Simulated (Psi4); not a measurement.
**One shape, several levels: triplet I2**

Wanted: a comparison of 5 runs (UHF/STO-3G, UHF/3-21G, UDSD-PBEP86/def2-TZVPP, UHSE06/def2-TZVPP, UTPSSh/def2-TZVPP) of triplet I2. 

The calculation is run with Psi4 1.11.

1 further run of the same task is left out (set aside as unsound or not needed).

### Step 1. The system as given

I2: 2 atoms, total charge 0, spin state triplet. As SMILES of the parent species, `II`. The shape is that of a PBE0-D4/def2-TZVP optimisation. That shape belongs to the parent species and isn't relaxed for this state.

Bond lengths: I1–I2 2.656 Å.

### Step 2. Energy and gradient at UHF/STO-3G (run 1)

i2.xyz

```xyz
2
I2
I      0.000000     0.000000     0.004660
I      0.000000     0.000000     2.660350
```

run.py

```python
import psi4

psi4.set_memory('2200 MB')
psi4.set_num_threads(1)
psi4.set_output_file('output.dat', False)

with open('i2.xyz') as f:
    atoms = ''.join(f.readlines()[2:])
mol = psi4.geometry('0 3\n' + atoms + 'symmetry c1')

psi4.set_options({
    'basis': 'STO-3G',
    'reference': 'uhf',
    'puream': True,
    'e_convergence': 1e-09,
    'd_convergence': 1e-08,
    'scf_type': 'pk',
    'maxiter': 100,
})

result, w = psi4.gradient('scf', return_wfn=True)
psi4.oeprop(w, 'MULLIKEN_CHARGES', 'LOWDIN_CHARGES', 'QUADRUPOLE', title='SCF')
print('gradient / Eh bohr^-1')
print(result.np.round(6))
print(f'energy = {w.energy():.10f} Eh')
```

Run with:

```bash
$ python run.py
```

output.dat:

```text
[...]
  Running in c1 symmetry.
[...]
  Nuclear repulsion =  559.726016504949598
[...]
  Multiplicity = 3
[...]
  Nalpha       = 54
  Nbeta        = 52
[...]
    Number of basis functions: 54
[...]
   @UHF iter   1: -13701.28975656882722   -2.05348e+00   1.20657e-03 ADIIS/DIIS
[...]
   @UHF iter   6: -13701.29123959647586   -1.45519e-11   3.25401e-10 DIIS
[...]
   @S^2 Observed:                2.000000000E+00
[...]
  @UHF Final Energy: -13701.29123959647586
   => Energetics <=
    Nuclear Repulsion Energy =            559.7260165049495981
    One-Electron Energy =              -19999.8011504406167660
    Two-Electron Energy =                5738.7838943391934663
    Total Energy =                     -13701.2912395964740426
  UHF NO Occupations:
  HONO-2 :   52  A 2.0000000
  HONO-1 :   53  A 1.0000000
[...]
  -Total Gradient:
     Atom            X                  Y                   Z
    ------   -----------------  -----------------  -----------------
       1        0.000000000000    -0.000000000000     0.113723323918
       2       -0.000000000000     0.000000000000    -0.113723324013
[...]
 Multipole Moments:
 ------------------------------------------------------------------------------------
     Multipole            Electronic (a.u.)      Nuclear  (a.u.)        Total (a.u.)
 ------------------------------------------------------------------------------------
 L = 1.  Multiply by 2.5417464519 to convert [e a0] to [Debye]
 Dipole X            :          0.0000000            0.0000000            0.0000000
 Dipole Y            :          0.0000000            0.0000000            0.0000000
 Dipole Z            :         -0.0000000           -0.0000000           -0.0000000
 Magnitude           :                                                    0.0000000
 L = 2.  Multiply by 1.3450342976 to convert [e a0^2] to [Debye ang]
 Quadrupole XX       :        -39.6681712            0.0000000          -39.6681712
 Quadrupole XY       :          0.4226177            0.0000000            0.4226177
[...]
  Mulliken Charges: (a.u.)
   Center  Symbol    Alpha    Beta     Spin     Total
       1     I    27.00000 26.00000  1.00000  0.00000
       2     I    27.00000 26.00000  1.00000 -0.00000
   Total alpha = 54.00000, Total beta = 52.00000, Total charge = -0.00000
  Lowdin Charges: (a.u.)
   Center  Symbol    Alpha    Beta     Spin     Total
       1     I    27.00000 26.00000  1.00000  0.00000
       2     I    27.00000 26.00000  1.00000 -0.00000
  Total alpha = 54.00000, Total beta = 52.00000, Total charge = -0.00000
```

On the terminal:

```text
gradient / Eh bohr^-1
[[ 0.       -0.        0.113723]
 [-0.        0.       -0.113723]]
energy = -13701.2912395965 Eh
```

Run time: 9 s. Hardware: 1 thread of Intel Xeon at 2.50GHz (Skylake/Cascade Lake), shared host; peak memory 0.2 GiB.

### Step 3. Energy and gradient at UHF/3-21G (run 2)

job.in

```
memory 2.2 GB

molecule system {
  0 3
  I
  I 1 r2

  r2 = 2.65569
  symmetry c1
  no_reorient
  no_com
}

set basis 3-21G
set reference uhf
set puream true
set e_convergence 1e-09
set d_convergence 1e-08
set scf_type pk
set maxiter 100

e_tot, wfn = gradient("scf", return_wfn=True)
oeprop(wfn, "QUADRUPOLE", "MULLIKEN_CHARGES", "LOWDIN_CHARGES")
```

Run with:

```bash
$ psi4 -i job.in -o job.out -n 1
```

job.out:

```text
[...]
  Running in c1 symmetry.
[...]
  Nuclear repulsion =  559.726016504949712
[...]
  Multiplicity = 3
[...]
  Nalpha       = 54
  Nbeta        = 52
[...]
    Number of basis functions: 62
[...]
   @UHF iter   1: -13774.50096896525247   -2.29495e+00   3.75939e-03 ADIIS/DIIS
[...]
   @UHF iter   8: -13774.53215796957375   -2.91038e-11   9.43917e-09 DIIS
[...]
   @S^2 Observed:                2.008314106E+00
[...]
  @UHF Final Energy: -13774.53215796957375
   => Energetics <=
    Nuclear Repulsion Energy =            559.7260165049497118
    One-Electron Energy =              -20070.3703760598000372
    Two-Electron Energy =                5736.1122015852770346
    Total Energy =                     -13774.5321579695737455
  UHF NO Occupations:
  HONO-2 :   52  A 1.9974386
  HONO-1 :   53  A 1.0000000
[...]
  -Total Gradient:
     Atom            X                  Y                   Z
    ------   -----------------  -----------------  -----------------
       1        0.000000000000    -0.000000000000     0.124855642844
       2       -0.000000000000     0.000000000000    -0.124855642846
[...]
 Multipole Moments:
 ------------------------------------------------------------------------------------
     Multipole            Electronic (a.u.)      Nuclear  (a.u.)        Total (a.u.)
 ------------------------------------------------------------------------------------
 L = 1.  Multiply by 2.5417464519 to convert [e a0] to [Debye]
 Dipole X            :         -0.0000000            0.0000000           -0.0000000
 Dipole Y            :         -0.0000000            0.0000000           -0.0000000
 Dipole Z            :         -0.0000000            0.0000000           -0.0000000
 Magnitude           :                                                    0.0000000
 L = 2.  Multiply by 1.3450342976 to convert [e a0^2] to [Debye ang]
 Quadrupole XX       :        -43.1477608            0.0000000          -43.1477608
 Quadrupole XY       :          1.2058285            0.0000000            1.2058285
[...]
  Mulliken Charges: (a.u.)
   Center  Symbol    Alpha    Beta     Spin     Total
       1     I    27.00000 26.00000  1.00000  0.00000
       2     I    27.00000 26.00000  1.00000 -0.00000
   Total alpha = 54.00000, Total beta = 52.00000, Total charge = -0.00000
  Lowdin Charges: (a.u.)
   Center  Symbol    Alpha    Beta     Spin     Total
       1     I    27.00000 26.00000  1.00000  0.00000
       2     I    27.00000 26.00000  1.00000 -0.00000
  Total alpha = 54.00000, Total beta = 52.00000, Total charge =  0.00000
[...]
```

Wall time 8.7 s (1 thread of Intel Xeon at 2.50GHz (Skylake/Cascade Lake), shared host); peak memory 0.21 GiB.

Runs 3 to 4 aren't shown in full; the table further down has their settings and results.

### Step 4. A single-point energy at UTPSSh/def2-TZVPP (core potential) (run 5)

i2.json

```json
{
 "schema_name": "qcschema_input",
 "schema_version": 1,
 "molecule": {
  "schema_name": "qcschema_molecule",
  "schema_version": 2,
  "symbols": ["I", "I"],
  "geometry": [0.0, 0.0, 0.00880612, 0.0, 0.0, 5.0273329],
  "molecular_charge": 0,
  "molecular_multiplicity": 3,
  "fix_symmetry": "c1"
 },
 "driver": "energy",
 "model": {
  "method": "tpssh",
  "basis": "def2-TZVPP"
 },
 "keywords": {
  "reference": "uks",
  "puream": true,
  "e_convergence": 1e-09,
  "d_convergence": 1e-08,
  "scf_type": "pk",
  "dft_radial_points": 99,
  "dft_spherical_points": 590,
  "maxiter": 100
 }
}
```

Run with:

```bash
$ psi4 --qcschema i2.json -n 1 --memory 2200MB
```

stdout:

```text
[...]
    !!!  WARNING: ECP capability is in beta. Please check occupations closely.  !!!
[...]
  Running in c1 symmetry.
[...]
  Nuclear repulsion =  124.538540372200615
[...]
  Multiplicity = 3
[...]
  Nalpha       = 26
  Nbeta        = 24
[...]
    Number of basis functions: 100
[...]
   @UKS iter   1:  -594.85269486493974   -4.10174e+00   9.77792e-03 DIIS/ADIIS
[...]
   @UKS iter  10:  -595.18828321121737   -1.13687e-13   7.25349e-09 DIIS
[...]
   @S^2 Observed:                2.004331687E+00
[...]
    Orbital Energies [Eh]
    ---------------------
    Alpha Occupied:
       1A     -6.787417     2A     -6.787414     3A     -4.820878
       4A     -4.820869     5A     -4.820175     6A     -4.819999
       7A     -4.810072     8A     -4.810063     9A     -1.899616
      10A     -1.898037    11A     -1.896705    12A     -1.896244
      13A     -1.889135    14A     -1.889060    15A     -1.888942
      16A     -1.887809    17A     -1.886516    18A     -1.885193
      19A     -0.743632    20A     -0.662240    21A     -0.379396
      22A     -0.337944    23A     -0.316511    24A     -0.278440
      25A     -0.254930    26A     -0.183986
    Alpha Virtual:
[...]
  @UKS Final Energy:  -595.18828321121737
   => Energetics <=
    Nuclear Repulsion Energy =            124.5385403722006146
    One-Electron Energy =               -1283.8545791079370701
    Two-Electron Energy =                 604.1620567985203252
    DFT Exchange-Correlation Energy =     -40.0343012740013009
    Empirical Dispersion Energy =           0.0000000000000000
    VV10 Nonlocal Energy =                  0.0000000000000000
    Total Energy =                       -595.1882832112173674
[...]
 Multipole Moments:
 ------------------------------------------------------------------------------------
     Multipole            Electronic (a.u.)      Nuclear  (a.u.)        Total (a.u.)
 ------------------------------------------------------------------------------------
 L = 1.  Multiply by 2.5417464519 to convert [e a0] to [Debye]
 Dipole X            :         -0.0000000            0.0000000           -0.0000000
 Dipole Y            :          0.0000000            0.0000000            0.0000000
 Dipole Z            :         -0.0000000            0.0000000           -0.0000000
 Magnitude           :                                                    0.0000000
[...]
```

The result, in JSON:

```text
{
 "driver": "energy",
 "model": {
  "method": "tpssh",
  "basis": "def2-TZVPP"
 },
 "success": true,
 "return_result": -595.1882832112174,
 "properties": {
  "calcinfo_nbasis": 100,
  "calcinfo_nmo": 100,
  "calcinfo_nalpha": 26,
  "calcinfo_nbeta": 24,
  "calcinfo_natom": 2,
  "nuclear_repulsion_energy": 124.53854037220061,
  "return_energy": -595.1882832112174,
  "scf_one_electron_energy": -1283.854579107937,
  "scf_two_electron_energy": 604.1620567985203,
  "scf_xc_energy": -40.0343012740013,
  "scf_dipole_moment": [-4.0456806479089116e-10, 1.1757065288549612e-11, -9.535205514055178e-09],
  "scf_total_energy": -595.1882832112174,
  "scf_iterations": 10
 }
}
```

Run time: 32 s. Hardware: 1 thread of Intel Xeon at 2.50GHz (Skylake/Cascade Lake), shared host; peak memory 0.97 GiB.

### Step 5. All runs side by side

```csv
run,level,task,core potential,energy (Eh),dipole moment (D),HOMO energy (eV),LUMO energy (eV),wall time
1,UHF/STO-3G,gradient,none,-13701.291240,0.00,-4.32,0.46,9 s
2,UHF/3-21G,gradient,none,-13774.532158,0.00,-7.88,-2.58,8.7 s
3,"UDSD-PBEP86/def2-TZVPP (core potential, density fitting for correlation)",energy,def2,-594.745629,–,-7.15,-3.61,20 s
4,UHSE06/def2-TZVPP (core potential),gradient,def2,-595.392455,0.00,-5.18,–,1.7 min
5,UTPSSh/def2-TZVPP (core potential),energy,def2,-595.188283,0.00,-5.01,–,32 s
```

### Step 6. Results

| quantity | value |
| --- | --- |
| run 5: total energy | -595.18828 Eh |
| run 5: dipole moment | 0.00 D |
| run 5: HOMO energy (highest over α and β) | -5.01 eV |
| run 5: ⟨S²⟩ | 2.004 |

**Reading.** Totals of different functionals can't be ranked against each other. Some runs of one species differ in core potentials or relativity; totals across that change don't compare. In run 1 the basis is minimal, so the values are rough. In runs 1, 2 relativity is left out where basis or elements ask for it. All runs together took 2.8 min, the longest 1.7 min.
